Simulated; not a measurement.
**Hg3W: one candidate structure**

Where does Hg3W go from the start given, ReO3 type (Pm-3m, No. 221)?

Computed with an electronic-structure code (DFT PBE, scalar-relativistic, plane waves, PAW, unless a step's input says otherwise).

**1. The system as given**

The structure is cubic, space group Pm-3m (No. 221). Conventional cell: a = 4.866 Å, b = 4.866 Å, c = 4.866 Å, α = 90.00°, β = 90.00°, γ = 90.00°. Hg (site symmetry 4/mmm) has 2 W at 2.43 Å as nearest neighbours. W (site symmetry m-3m) has 6 Hg at 2.43 Å as nearest neighbours.

As a file:

```cif
data_structure
_symmetry_space_group_name_H-M 'Pm-3m'
_symmetry_Int_Tables_number 221
_cell_length_a 4.8663
_cell_length_b 4.8663
_cell_length_c 4.8663
_cell_angle_alpha 90.000
_cell_angle_beta 90.000
_cell_angle_gamma 90.000
_cell_volume 115.24
loop_
_atom_site_label
_atom_site_type_symbol
_atom_site_symmetry_multiplicity
_atom_site_Wyckoff_symbol
_atom_site_fract_x
_atom_site_fract_y
_atom_site_fract_z
_atom_site_occupancy
Hg1 Hg 3 d 0.50000 0.00000 0.00000 1
W1 W 1 a 0.00000 0.00000 0.00000 1
```

**2. Quick check of gap, pressure and forces**

input.yaml reads:

```yaml
crystal:
  lattice:
    - [4.8663311253, 0.0, 0.0]
    - [0.0, 4.8663311253, 0.0]
    - [0.0, 0.0, 4.8663311253]
  atoms:
    - { symbol: Hg, position: [0.5, 0.0, 0.0] }
    - { symbol: Hg, position: [0.0, 0.5, 0.0] }
    - { symbol: Hg, position: [0.0, 0.0, 0.5] }
    - { symbol: W, position: [0.0, 0.0, 0.0] }
basis:
  ecutwfc: 420
kpoints:
  mp_grid: { grid: [4, 4, 4] }
hamiltonian:
  xc: pbe
scf:
  occupations: { method: gaussian, width: 0.1 }
  lower_state_search: "off"
output:
  forces: true
  stress: true
  eigenvalues: true
```

Launch:

```console
> dft run input.yaml --threads 1 --pin off --max-ram 2560MiB --backend cpu --events-out ev --progress --plain --runs-dir out
```

Log (excerpt; [...] marks lines left out):

```text
Warning: RAYON_NUM_THREADS=1 ignored (pool sized by the plan → 1); use --threads N
[...]
Pseudopotentials: kind: paw
Pseudopotential: Hg, paw, valence charge 20, recommended cutoff 420 eV (normal), Hg.paw
Pseudopotential: W, paw, valence charge 14, recommended cutoff 420 eV (normal), W.paw
Functional definition: PBE
[...]
Crystal: 4 atoms, lattice volume = 115.240 Å³
Basis set: ecut = 420 eV, 2301 PW (Γ), exchange–correlation on 72×72×72 points (8 copies of the dense FFT grid, shifted against one another)
Bands: 45, of which v1, the nominal top of the filled ones, is band 37 counted from 1 (36 counted from 0)
Symmetry: 48 space group operations
Space group: Pm-3m (ITA 221), of the structure as read, at distance tolerance 4.9e-5 Å
[...]
SCF converged after 7 iterations
Free energy (F): -51818.265699 eV
[...]
E sigma→0 (E₀):  -51818.252134 eV
Entropy (-TS):   -0.027129 eV (-6.782 meV/atom)
Fermi energy:    11.173458 eV
[...]
--- Forces (eV/Å), atoms counted from 1 ---
  atom   1  Hg     0.00000000    -0.00000000     0.00000000
  atom   2  Hg     0.00000000    -0.00000000     0.00000000
  atom   3  Hg     0.00000000    -0.00000000    -0.00000000
  atom   4  W     -0.00000000     0.00000000    -0.00000000
[...]
--- Stress (GPa, compression-positive) ---
       22.458305       0.000000       0.000000
        0.000000      22.458305       0.000000
        0.000000       0.000000      22.458305
  P = ⅓ Tr σ = 22.4583 GPa (224.583 kbar)
--- Band table (eV; the first three rows and the last of 10) ---
[...]
```

Wall time 4 s (1 thread of Arm Neoverse V1, shared host); peak memory 0.34 GiB.

The probe gives pressure 22.5 GPa, largest force 0.00 eV/Å, gap on this mesh none (metal). With stress or forces this large, a rough relaxation on a coarse mesh goes ahead of the careful one.

(Part 1 of 3 ends here.)
